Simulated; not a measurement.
# CH4BBr: reaction (1,2-elimination), part 4 of 4

Wanted: the energy profile along the reaction (1,2-elimination), from relaxed end points and a band of images. Meant to form: H4–Br2; to break: B1–Br2, H4–C3. The start is a guess near the saddle point, from which both ends are pulled out.

RKS B3LYP-D4/def2-mTZVP.

## 7. What the band shows

The run ended unconverged after 60 band iterations. The table shows its last band, which is no minimum-energy path. The 7 inner images lie between the fixed ends 0 and 8. Energy is taken from image 0, and the path length is the program's own coordinate along the band.

```tsv
image	path (Å)	energy (eV)	H4–Br2 (Å)	B1–Br2 (Å)	H4–C3 (Å)	band force (eV/Å)
0	0.000	0.0000	3.11	1.93	1.09	-
1	0.799	0.0137	3.20	1.93	1.09	0.007
2	1.599	0.2011	3.81	1.93	1.10	0.134
3	2.388	0.0955	3.01	1.94	1.10	0.010
4	3.178	1.5131	2.22	2.11	1.27	0.051
5*	3.967	3.1297	1.59	2.53	1.95	0.020
6	4.810	2.9667	1.46	3.34	2.42	0.076
7	5.651	2.9052	1.46	3.73	2.34	0.065
8	6.492	2.8732	1.47	4.00	2.16	-
```

The star marks the climbing image.

image, energy (eV) and a bar:
```
        0      0.000 
        1      0.014 
        2      0.201 ##
        3      0.095 #
        4      1.513 ###############
        5      3.130 ##############################
        6      2.967 ############################
        7      2.905 ############################
        8      2.873 ############################
```

The top of the band by iteration:

```tsv
iteration	highest image above image 0 (eV)	largest band force (eV/Å)
1	3.5883	4.526
6	3.1303	1.934
11	3.3275	0.384
16	3.2063	0.571
21	3.1470	0.560
26	3.1322	0.161
31	3.1297	0.295
36	3.1296	0.062
41	3.1296	0.099
46	3.1296	1.420
51	3.1296	0.165
56	3.1296	1.025
60	3.1297	0.134
```

The band as a trajectory file:

```xyz
7
image=0 dE=0.0000
B     0.473   -0.330    0.588
Br    2.374   -0.084    0.381
C    -0.536    0.266   -0.425
H    -0.130    1.028   -1.090
H     0.150   -0.985    1.522
H    -1.424    0.661    0.079
H    -0.907   -0.555   -1.055
7
image=1 dE=0.0137
B     0.461   -0.295    0.625
Br    2.335   -0.414    0.171
C    -0.559    0.251   -0.409
H    -0.238    1.205   -0.838
H     0.190   -0.680    1.712
H    -1.563    0.370   -0.001
H    -0.626   -0.438   -1.260
7
image=2 dE=0.2011
B     0.540   -0.223    0.572
Br    2.320   -0.862    0.187
C    -0.525    0.330   -0.432
H    -0.623    1.401   -0.678
H     0.223   -0.508    1.674
H    -1.463    0.060    0.062
H    -0.473   -0.197   -1.386
7
image=3 dE=0.0955
B     0.432   -0.371    0.609
Br    2.268   -0.490   -0.007
C    -0.595    0.191   -0.395
H    -0.168    1.198   -0.510
H     0.255   -0.571    1.762
H    -1.629    0.279   -0.061
H    -0.562   -0.237   -1.398
7
image=4 dE=1.5131
B     0.282   -0.384    0.614
Br    2.235   -0.262   -0.175
C    -0.708    0.057   -0.394
H     0.300    0.817   -0.252
H     0.240   -0.433    1.794
H    -1.742    0.329   -0.131
H    -0.607   -0.124   -1.457
7
image=5 dE=3.1297
B    -0.022   -0.351    0.670
Br    2.288   -0.086   -0.328
C    -0.883   -0.008   -0.388
H     0.915    0.703   -0.155
H     0.267   -0.535    1.788
H    -1.905    0.277   -0.142
H    -0.659    0.000   -1.445
7
image=6 dE=2.9667
B    -0.350   -0.485    0.808
Br    2.626    0.252   -0.527
C    -1.028   -0.022   -0.298
H     1.271    0.733   -0.276
H     0.200   -0.821    1.778
H    -1.991    0.466   -0.153
H    -0.728   -0.123   -1.333
7
image=7 dE=2.9052
B    -0.452   -0.619    0.876
Br    2.672    0.703   -0.671
C    -0.998   -0.023   -0.239
H     1.246    0.617   -0.357
H     0.061   -1.105    1.805
H    -1.665    0.832   -0.169
H    -0.864   -0.405   -1.246
7
image=8 dE=2.8732
B    -0.549   -0.753    0.944
Br    2.511    1.078   -0.864
C    -0.854   -0.033   -0.191
H     1.212    0.538   -0.447
H    -0.252   -1.352    1.901
H    -1.176    1.004   -0.162
H    -0.893   -0.482   -1.180
```

## 8. The band again, with other settings

crystal.atoms is end A as relaxed above, and neb.final_atoms is end B, turned to lie on A. With 8 inner images the band has 10 in all. The start path is listed, through a guess of the saddle.

Contents of input.yaml:

```yaml
crystal:
  periodic: [false, false, false]
  atoms:
    - { symbol: B, position_ang: [0.473232, -0.329944, 0.588209] }
    - { symbol: Br, position_ang: [2.373946, -0.084279, 0.381313] }
    - { symbol: C, position_ang: [-0.536327, 0.266003, -0.424796] }
    - { symbol: H, position_ang: [-0.130381, 1.027824, -1.090326] }
    - { symbol: H, position_ang: [0.149999, -0.985462, 1.521588] }
    - { symbol: H, position_ang: [-1.423781, 0.661178, 0.079132] }
    - { symbol: H, position_ang: [-0.906687, -0.55532, -1.055218] }
basis:
  gaussian: { orbitals: def2-mTZVP }
hamiltonian:
  xc: b3lyp
  dispersion: d4
neb:
  order_check: false
  images: 8
  f_tol: 0.05
  max_iterations: 60
  climbing: false
  final_atoms:
    - { symbol: B, position_ang: [-0.54872182, -0.75289681, 0.94375046] }
    - { symbol: Br, position_ang: [2.51149253, 1.07783127, -0.864274] }
    - { symbol: C, position_ang: [-0.8543159, -0.03346043, -0.19131355] }
    - { symbol: H, position_ang: [1.21232304, 0.5383819, -0.44715305] }
    - { symbol: H, position_ang: [-0.25199183, -1.35203299, 1.90108217] }
    - { symbol: H, position_ang: [-1.1758715, 1.00370207, -0.16213537] }
    - { symbol: H, position_ang: [-0.89291352, -0.48152501, -1.18005465] }
  initial_path:
    images:
      - { positions_ang: [[0.473232, -0.329944, 0.588209], [2.373946, -0.084279, 0.381313], [-0.536327, 0.266003, -0.424796], [-0.130381, 1.027824, -1.090326], [0.149999, -0.985462, 1.521588], [-1.423781, 0.661178, 0.079132], [-0.906687, -0.55532, -1.055218]] }
      - { positions_ang: [[0.40268922, -0.34316171, 0.60709381], [2.3557829, -0.08305924, 0.22455425], [-0.58451533, 0.20913736, -0.41829041], [-0.00203451, 0.94972863, -0.88037368], [0.16228343, -0.87413459, 1.58838291], [-1.49228493, 0.60543195, 0.02252926], [-0.84191978, -0.46394241, -1.14399415]] }
      - { positions_ang: [[0.33214644, -0.35637942, 0.62597863], [2.3376198, -0.08183947, 0.0677955], [-0.63270366, 0.15227172, -0.41178482], [0.12631198, 0.87163327, -0.67042135], [0.17456787, -0.76280718, 1.65517783], [-1.56078887, 0.54968591, -0.03407348], [-0.77715256, -0.37256482, -1.23277029]] }
      - { positions_ang: [[0.26160367, -0.36959713, 0.64486344], [2.31945669, -0.08061971, -0.08896325], [-0.68089199, 0.09540608, -0.40527923], [0.25465847, 0.7935379, -0.46046903], [0.1868523, -0.65147977, 1.72197274], [-1.6292928, 0.49393986, -0.09067622], [-0.71238534, -0.28118723, -1.32154644]] }
      - { positions_ang: [[0.19106089, -0.38281484, 0.66374825], [2.30129359, -0.07939995, -0.245722], [-0.72908032, 0.03854044, -0.39877364], [0.38300496, 0.71544253, -0.25051671], [0.19913673, -0.54015236, 1.78876765], [-1.69779673, 0.43819381, -0.14727896], [-0.64761812, -0.18980964, -1.41032259]] }
      - { positions_ang: [[0.07751046, -0.4298096, 0.70325286], [2.31657654, 0.04972342, -0.38412056], [-0.76441242, 0.00526673, -0.37283115], [0.5321943, 0.66106008, -0.17905305], [0.15447108, -0.58088247, 1.83093367], [-1.67025123, 0.47625204, -0.17408645], [-0.64608773, -0.1816102, -1.42419333]] }
      - { positions_ang: [[-0.07904761, -0.5105814, 0.76337726], [2.36530554, 0.30675038, -0.50415892], [-0.78688829, -0.00441506, -0.32745175], [0.70222648, 0.63039053, -0.24607805], [0.05285535, -0.7736701, 1.84847079], [-1.5466563, 0.60811455, -0.17109868], [-0.70779418, -0.2565889, -1.36315866]] }
      - { positions_ang: [[-0.23560568, -0.5913532, 0.82350166], [2.41403454, 0.56377735, -0.62419728], [-0.80936416, -0.01409685, -0.28207235], [0.87225867, 0.59972099, -0.31310305], [-0.04876038, -0.96645773, 1.86600792], [-1.42306136, 0.73997706, -0.16811091], [-0.76950062, -0.3315676, -1.30212399]] }
      - { positions_ang: [[-0.39216375, -0.67212501, 0.88362606], [2.46276353, 0.82080431, -0.74423564], [-0.83184003, -0.02377864, -0.23669295], [1.04229086, 0.56905144, -0.38012805], [-0.15037611, -1.15924536, 1.88354504], [-1.29946643, 0.87183957, -0.16512314], [-0.83120707, -0.40654631, -1.24108932]] }
      - { positions_ang: [[-0.54872182, -0.75289681, 0.94375046], [2.51149253, 1.07783127, -0.864274], [-0.8543159, -0.03346043, -0.19131355], [1.21232304, 0.5383819, -0.44715305], [-0.25199183, -1.35203299, 1.90108217], [-1.1758715, 1.00370207, -0.16213537], [-0.89291352, -0.48152501, -1.18005465]] }
```

Run with:

```
$ dft run input.yaml --threads 2 --pin off --max-ram 3072MiB --backend cpu --events-out ev --progress --plain --runs-dir out
```

The log of the run, shortened:

```text
Warning: RAYON_NUM_THREADS=2 ignored (pool sized by the plan → 2); use --threads N
[...]
Functional definition: B3LYP
[...]
875 factors; integrals over basis functions are off by at most 5.1e-4 eV
[...]
mean field -71827.20021257 eV, -2639.6009215869 hartree, gradient 2.7e-5 eV, S^2 0.000000; 0 other end points of the search recorded, 0 dependent functions left out
[...]
Atom 3 at     0.920866     0.698827    -0.164758 Å, force     0.025718     0.001181    -0.013383 eV/Å
Atom 4 at     0.274907    -0.492138     1.796797 Å, force    -0.030300    -0.027206     0.007580 eV/Å
Atom 5 at    -1.907700     0.270774    -0.149109 Å, force    -0.006447     0.006230    -0.007673 eV/Å
Atom 6 at    -0.658418    -0.018205    -1.444604 Å, force     0.011174    -0.025810     0.008727 eV/Å
Dipole moment:    -0.180331     0.082753     0.036428 e Å
this run last wrote the band of iteration 32 to <dir>
```

Wall time 7.3 min (2 threads of Arm Neoverse V1, shared host); peak memory 0.17 GiB.

## 9. What the band shows

Images 0 and 9 are the ends. Energies count from image 0; the path length is the program's own measure over all atoms.

```tsv
image	path (Å)	energy (eV)	H4–Br2 (Å)	B1–Br2 (Å)	H4–C3 (Å)	band force (eV/Å)
0	0.000	0.0000	3.11	1.93	1.09	-
1	0.660	0.0116	3.17	1.93	1.09	0.001
2	1.319	0.0131	3.39	1.93	1.10	0.035
3	1.970	0.3918	2.70	1.96	1.12	0.032
4	2.613	2.0620	2.08	2.17	1.40	0.026
5	3.252	3.1302	1.59	2.53	1.95	0.049
6	3.890	2.9920	1.46	3.13	2.36	0.045
7	4.528	2.9345	1.46	3.56	2.41	0.046
8	5.166	2.8926	1.46	3.79	2.29	0.044
9	5.805	2.8732	1.47	4.00	2.16	-
```

image, energy (eV) and a bar:
```
        0      0.000 
        1      0.012 
        2      0.013 
        3      0.392 ####
        4      2.062 ####################
        5      3.130 ##############################
        6      2.992 #############################
        7      2.935 ############################
        8      2.893 ############################
        9      2.873 ############################
```

## 10. Results

What follows sums up all 4 parts.

| quantity | value |
| --- | --- |
| end A | 4 moves, 0.105 eV lower |
| end B | 12 moves, 0.096 eV lower |
| first band: band | not converged after 60 iterations |
| first band: highest image of the last band | 3.13 eV above image 0 (no barrier of the system) |
| second band | top 3.130 eV above image 0, 32 iterations, 8 inner images, none climbing |
| time, first and second band | 11 min and 7.3 min |

What this shows: In the first band: the band did not converge, so no barrier can be quoted. Its largest force still stood at 0.13 eV/Å, against a threshold of 0.05. By distance, end A alone has B1–Br2, C3–H4 and end B alone has Br2–H4.
